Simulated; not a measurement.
# ThRh2Ge2 (ThCr2Si2 type): an atom of Rh hops into a vacancy, part 2 of 2

Aim: the barrier for Rh2 to jump 2.93 Å into the empty Rh site beside it, in a 1×1×2 supercell of ThRh2Ge2 (ThCr2Si2 type) with one Rh atom removed. Both ends are relaxed, then joined by a climbing-image band.

DFT PBEsol, scalar-relativistic, plane waves, PAW. The steps go on from the part before.

### 6 The log goes on: one Rh removed and a neighbour moved into its place, atoms relaxed

The log, continued, shortened:

```text
relax step   4: F+E_penalty+E_count = -62149.89383496 eV  Δ(F+E_penalty+E_count) = -1.007e-2 eV  max|allowed force component| = 6.583e-2 eV/Å  Δτ_max = 0.0431 Å  (6 SCF iters, dr2 threshold 8.14e-6 eV, accepted)
[...]
relax step   5: F+E_penalty+E_count = -62149.89513524 eV  Δ(F+E_penalty+E_count) = -1.300e-3 eV  max|allowed force component| = 3.277e-3 eV/Å  Δτ_max = 0.0105 Å  (6 SCF iters, accepted)
SCF converged after 6 iterations
Free energy (F): -62149.895135 eV
[...]
E sigma→0 (E₀):  -62149.894155 eV
Entropy (-TS):   -0.001960 eV (-0.218 meV/atom)
Fermi energy:    15.250961 eV
[...]
--- Forces (eV/Å), atoms counted from 1 ---
  atom   1  Th    -0.00233840    -0.00233840     0.00000000
  atom   2  Rh    -0.00000000    -0.00000000     0.00000000
  atom   3  Ge    -0.00200280     0.00327660    -0.00142722
  atom   4  Ge     0.00327660    -0.00200280     0.00142722
[...]
        0.000000      -0.000000      -6.291777
  P = ⅓ Tr σ = -4.0508 GPa (-40.508 kbar)
--- Band table (eV; the first three rows and the last of 21) ---
[...]
--- Relaxed structure (5 steps of the walk, 5 accepted, 0 SCFs on fresh bases) ---
  F+E_penalty+E_count = -62149.89513524 eV   max|allowed force component| = 3.277e-3 eV/Å
  atoms:
    - { symbol: Th, position: [1.0123578319800888, 1.0123578319800888, 0.5123578319800888] }
    - { symbol: Rh, position: [0.75, 0.24999999999999997, 0.25] }
    - { symbol: Ge, position: [0.37229008989534496, 0.41276498628443037, 0.022690230849072526] }
    - { symbol: Ge, position: [0.6730903718028001, 0.6326154754137147, 0.022690230849072523] }
    - { symbol: Th, position: [0.9876421680199111, 0.9876421680199111, 0.9876421680199111] }
    - { symbol: Rh, position: [0.75, 0.25, 0.75] }
    - { symbol: Rh, position: [0.25, 0.75, 0.75] }
    - { symbol: Ge, position: [0.36738452458628534, 0.32690962819720004, 0.4773097691509275] }
    - { symbol: Ge, position: [0.5872350137155695, 0.6277099101046549, 0.4773097691509275] }
```

Wall time 19 s (8 threads of an x86-64 CPU, shared host); peak memory 1.1 GiB.

The steps of the relaxation:

```csv
step,energy from step 1 (eV/cell),largest force component (eV/Å)
1,0.0000,0.7782
2,-0.2789,0.3601
3,-0.3308,0.1950
4,-0.3409,0.0658
5,-0.3422,0.0033
```

Step 1 is the start.

The largest move, 0.20 Å, is shared by several atoms, Ge3 among them.

### 7 Nudged elastic band

crystal.atoms is the relaxed first end and neb.final_atoms the relaxed second end.

Input file input.yaml:

```yaml
crystal:
  lattice:
    - [-2.0689869821, 2.0689869821, 5.1733643906]
    - [2.0689869821, -2.0689869821, 5.1733643906]
    - [4.1379739642, 4.1379739642, -10.3467287812]
  atoms:
    - { symbol: Th, position: [1.0123577762, 1.0123577762, 0.5123577762] }
    - { symbol: Rh, position: [0.25, 0.75, 0.25] }
    - { symbol: Ge, position: [0.4127649625, 0.3722900801, 0.0226901895] }
    - { symbol: Ge, position: [0.6326154166, 0.673090299, 0.0226901895] }
    - { symbol: Th, position: [0.9876422238, 0.9876422238, 0.9876422238] }
    - { symbol: Rh, position: [0.75, 0.25, 0.75] }
    - { symbol: Rh, position: [0.25, 0.75, 0.75] }
    - { symbol: Ge, position: [0.326909701, 0.3673845834, 0.4773098105] }
    - { symbol: Ge, position: [0.6277099199, 0.5872350375, 0.4773098105] }
basis:
  ecutwfc: 420
  ecutrho_ratio: 4
kpoints:
  mp_grid: { grid: [4, 4, 4] }
hamiltonian:
  xc: pbesol
scf:
  occupations: { method: gaussian, width: 0.05 }
output:
  forces: true
  stress: false
  eigenvalues: true
neb:
  images: 3
  climbing: immediate
  f_tol: 0.08
  max_iterations: 30
  order_check: false
  final_atoms:
    - { symbol: Th, position: [1.01235783, 1.01235783, 0.51235783] }
    - { symbol: Rh, position: [0.75, 0.25, 0.25] }
    - { symbol: Ge, position: [0.37229009, 0.41276499, 0.02269023] }
    - { symbol: Ge, position: [0.67309037, 0.63261548, 0.02269023] }
    - { symbol: Th, position: [0.98764217, 0.98764217, 0.98764217] }
    - { symbol: Rh, position: [0.75, 0.25, 0.75] }
    - { symbol: Rh, position: [0.25, 0.75, 0.75] }
    - { symbol: Ge, position: [0.36738452, 0.32690963, 0.47730977] }
    - { symbol: Ge, position: [0.58723501, 0.62770991, 0.47730977] }
```

Started as:

```console
$ dft run input.yaml --threads 8 --pin off --max-ram 12288MiB --backend cpu --events-out ev --progress --plain --runs-dir out
```

What it wrote, shortened:

```text
Warning: neb: disabling space-group detection — the band's intermediate images generally break the endpoint symmetry, so no spatial operation reduces the k-mesh or symmetrises the density, except that a semilocal band can use its path's symmetry ahead of convergence; time reversal is [...]
Warning: RAYON_NUM_THREADS=8 ignored (pool sized by the plan → 8); use --threads N
[...]
[... 5 set-up lines as earlier in the session ...]
[...]
parallel-image band execution: 2 concurrent image workers
NEB image 0
Crystal: 9 atoms, lattice volume = 177.165 Å³
Basis set: ecut = 420 eV, 3419 PW (Γ), FFT grids on a1+a2+a3, a2, −a1+a2, exchange–correlation on 80×80×80 points (8 copies of the dense FFT grid, shifted against one another)
Bands: 79, of which v1, the nominal top of the filled ones, is band 66 counted from 1 (65 counted from 0)
Symmetry: 1 space group operations
k-points: 36 of 64 (time reversal used)
[...]
SCF iter   1: F=—  HF=-62149.908314 eV  |F-HF|=—  |Δ(HF+E_count)|=         —  Δρ=7.71e-3  dr2=9.95e-2  ethr=1.77e-3  ⟨swp⟩=5.4  Hψ=9131  notcnv=0  defer=10
[...]
NEB image 4
[...]
NEB end point (image 0): max|allowed force component| = 3.275e-3 eV/Å (the criterion of neb.relax_end_points is 1.600e-2)
NEB end point (image 4): max|allowed force component| = 3.273e-3 eV/Å (the criterion of neb.relax_end_points is 1.600e-2)
NEB image 1
[...]
NEB image 2
[...]
NEB image 3
[...]
NEB iter   1: max|band force component| = 1.405e1 eV/Å  barrier→ = 10.1160 eV  barrier← = 10.1160 eV  CI = image 2  Δτ_max = 0.2000 Å  (41 SCF iters)
NEB image 1
[...]
NEB image 2
[...]
NEB image 3
[...]
SCF iter   5: F=—  HF=-62148.068554 eV  |F-HF|=—  |Δ(HF+E_count)|=   1.06e-4  Δρ=2.11e-4  dr2=7.23e-5  ethr=4.65e-7  ⟨swp⟩=2.0  Hψ=5030  notcnv=0  defer=2
```

### 8 The output, continued: hop of Rh into the vacancy

The log, continued, shortened:

```text
SCF iter   6: F=—  HF=-62148.068530 eV  |F-HF|=—  |Δ(HF+E_count)|=   2.32e-5  Δρ=9.27e-5  dr2=1.63e-5  ethr=5.52e-8  ⟨swp⟩=2.0  Hψ=4638  notcnv=0  defer=8
[...]
NEB iter   2: max|band force component| = 5.830e0 eV/Å  barrier→ = 4.4800 eV  barrier← = 4.4800 eV  CI = image 2  Δτ_max = 0.1674 Å  (27 SCF iters)
[...]
NEB iter   6: max|band force component| = 1.212e-1 eV/Å  barrier→ = 1.9076 eV  barrier← = 1.9076 eV  CI = image 2  Δτ_max = 0.0136 Å  (21 SCF iters)
[...]
NEB iter   7: max|band force component| = 3.563e-2 eV/Å  barrier→ = 1.9040 eV  barrier← = 1.9040 eV  CI = image 2  Δτ_max = 0.0000 Å  (19 SCF iters)
SCF converged after 7 iterations
Free energy (F): -62147.991183 eV
[...]
E sigma→0 (E₀):  -62147.988229 eV
Entropy (-TS):   -0.005908 eV (-0.656 meV/atom)
Fermi energy:    15.419964 eV
[...]
--- Forces (eV/Å), atoms counted from 1 ---
[...]
this run last wrote the band of iteration 7 to <dir>
--- NEB band (5 images, 7 band iterations, 186 SCF iterations) ---
  forward barrier  = 1.903953 eV
  backward barrier = 1.903953 eV
  lagrangian_above_aufbau_ev (what the smearing adds, to first order; not taken off the barriers): saddle image -0.002314 eV, end points -0.001584 and -0.001584 eV
  climbing image's point = of an order that was not read
  energies are F+E_penalty+E_count in eV, relative to image 0
  image     s (Å)  Δ vs image 0  max|band force component| (eV/Å)
      0    0.0000      0.000000                                 —
      1    0.9129      0.910765                          3.105e-2
  *   2    1.8258      1.903953                          3.563e-2
      3    2.7387      0.910765                          3.105e-2
      4    3.6515      0.000000                                 —
  climbing-image geometry (image 2):
  cell:  # Å, volume = 177.1653 Å³
    - [-2.0689869821, 2.0689869821, 5.1733643906]
    - [2.0689869821, -2.0689869821, 5.1733643906]
    - [4.1379739642, 4.1379739642, -10.3467287812]
  atoms:
```

### 9 The output, continued: hop of Rh into the vacancy

The log, continued:

```text
    - { symbol: Th, position: [1.0022125714111096, 1.0022125668543742, 0.4908224812320437] }
    - { symbol: Rh, position: [0.5000000134225069, 0.5000000105438349, 0.25000000801633737] }
    - { symbol: Ge, position: [0.3737244601805767, 0.3737244628290184, -0.03949781932756252] }
    - { symbol: Ge, position: [0.7114984773291688, 0.7114984872967253, 0.04608369400994023] }
    - { symbol: Th, position: [0.9977874287259897, 0.9977874324199939, 1.009177518861865] }
    - { symbol: Rh, position: [0.7584450680909114, 0.24155492956590663, 0.750000000308043] }
    - { symbol: Rh, position: [0.24155492372784385, 0.7584450681358145, 0.7499999956738836] }
    - { symbol: Ge, position: [0.28850151639075905, 0.2885015111760293, 0.4539163029311789] }
    - { symbol: Ge, position: [0.6262755357211337, 0.6262755361783023, 0.5394978182942702] }
```

Wall time 3.3 min (8 threads of an x86-64 CPU, shared host); peak memory 2 GiB.

### 10 Images and barrier

The 3 inner images lie between the fixed ends 0 and 4. Energy is taken from image 0, and the path length is the program's own coordinate along the band.

| image | path (Å) | energy (eV) | Rh2 x y z (Å) | band force (eV/Å) |
| --- | --- | --- | --- | --- |
| 0 | 0.000 | 0.0000 | 2.07 0.00 2.59 | - |
| 1 | 0.913 | 0.9108 | 1.66 0.40 2.59 | 0.031 |
| 2* | 1.826 | 1.9040 | 1.03 1.03 2.59 | 0.036 |
| 3 | 2.739 | 0.9108 | 0.40 1.66 2.59 | 0.031 |
| 4 | 3.652 | 0.0000 | 0.00 2.07 2.59 | - |

The star marks the climbing image.

image, energy (eV) and a bar:
```
        0      0.000 
        1      0.911 ##############
        2      1.904 ##############################
        3      0.911 ##############
        4      0.000
```

How the highest energy settled:

```csv
iteration,highest image above image 0 (eV),largest band force (eV/Å)
1,10.1160,14.055
2,4.4800,5.830
3,2.6854,2.612
4,2.0638,0.819
5,1.9195,0.246
6,1.9076,0.121
7,1.9040,0.036
```

The band as a trajectory file:

```xyz
9
Lattice="-2.069 2.069 5.173 2.069 -2.069 5.173 4.138 4.138 -10.347" Properties=species:S:1:pos:R:3 pbc="T T T" image=0 dE=0.0000
Th    2.120    2.120    5.173
Rh    2.069    0.000    2.587
Ge    0.010    0.178    3.827
Ge    0.178    0.010    6.520
Th    4.087    4.087    0.000
Rh    2.069    4.138   -2.587
Rh    4.138    2.069   -2.587
Ge    2.059    1.891   -1.347
Ge    1.891    2.059    1.347
9
Lattice="-2.069 2.069 5.173 2.069 -2.069 5.173 4.138 4.138 -10.347" Properties=species:S:1:pos:R:3 pbc="T T T" image=1 dE=0.9108
Th    2.034    2.081    5.228
Rh    1.665    0.404    2.587
Ge   -0.115   -0.031    4.157
Ge    0.197    0.152    6.802
Th    4.126    4.173   -0.055
Rh    2.022    4.185   -2.587
Rh    4.157    2.050   -2.587
Ge    1.917    1.872   -1.629
Ge    2.100    2.184    1.017
9
Lattice="-2.069 2.069 5.173 2.069 -2.069 5.173 4.138 4.138 -10.347" Properties=species:S:1:pos:R:3 pbc="T T T" image=2 dE=1.9040
Th    2.031    2.031    5.291
Rh    1.034    1.034    2.587
Ge   -0.163   -0.163    4.275
Ge    0.191    0.191    6.885
Th    4.176    4.176   -0.118
Rh    2.034    4.173   -2.587
Rh    4.173    2.034   -2.587
Ge    1.878    1.878   -1.712
Ge    2.232    2.232    0.898
9
Lattice="-2.069 2.069 5.173 2.069 -2.069 5.173 4.138 4.138 -10.347" Properties=species:S:1:pos:R:3 pbc="T T T" image=3 dE=0.9108
Th    2.081    2.034    5.228
Rh    0.404    1.665    2.587
Ge   -0.031   -0.115    4.157
Ge    0.152    0.197    6.802
Th    4.173    4.126   -0.055
Rh    2.050    4.157   -2.587
Rh    4.185    2.022   -2.587
Ge    1.872    1.917   -1.629
Ge    2.184    2.100    1.017
9
Lattice="-2.069 2.069 5.173 2.069 -2.069 5.173 4.138 4.138 -10.347" Properties=species:S:1:pos:R:3 pbc="T T T" image=4 dE=0.0000
Th    2.120    2.120    5.173
Rh    0.000    2.069    2.587
Ge    0.178    0.010    3.827
Ge    0.010    0.178    6.520
Th    4.087    4.087    0.000
Rh    2.069    4.138   -2.587
Rh    4.138    2.069   -2.587
Ge    1.891    2.059   -1.347
Ge    2.059    1.891    1.347
```

### 11 Results

What follows sums up all 2 parts.

| quantity | value |
| --- | --- |
| relaxation of the first end | 0.34 eV gained, farthest move 0.20 Å (Ge3) |
| relaxation of the second end | 0.34 eV gained, farthest move 0.20 Å (Ge3) |
| barrier forwards | 1.90 eV |
| barrier backwards | 1.90 eV |
| second end relative to first | 0.000 eV |
| highest image | 2 of 0 to 4, climbing |
| band iterations | 7 |

What this shows: The barrier from the first end is 1.90 eV, 74 times kT at 300 K; with a typical attempt rate of 10^13 per second that is roughly 10^-19 events a second. The ends differ by 1 meV at most. The input switches the test of curvatures off, so the top was not shown to be a first-order saddle. In 9 atoms the vacancy feels its images, and neither cell size nor mesh was tested. The volume was held, and the relaxed vacancy cell stands at -4.1 GPa. Spin–orbit coupling is left out, though the cell holds Th; in elements this heavy it can shift levels and gaps by tenths of an eV. The k-mesh is coarse, so small energy differences aren't converged.
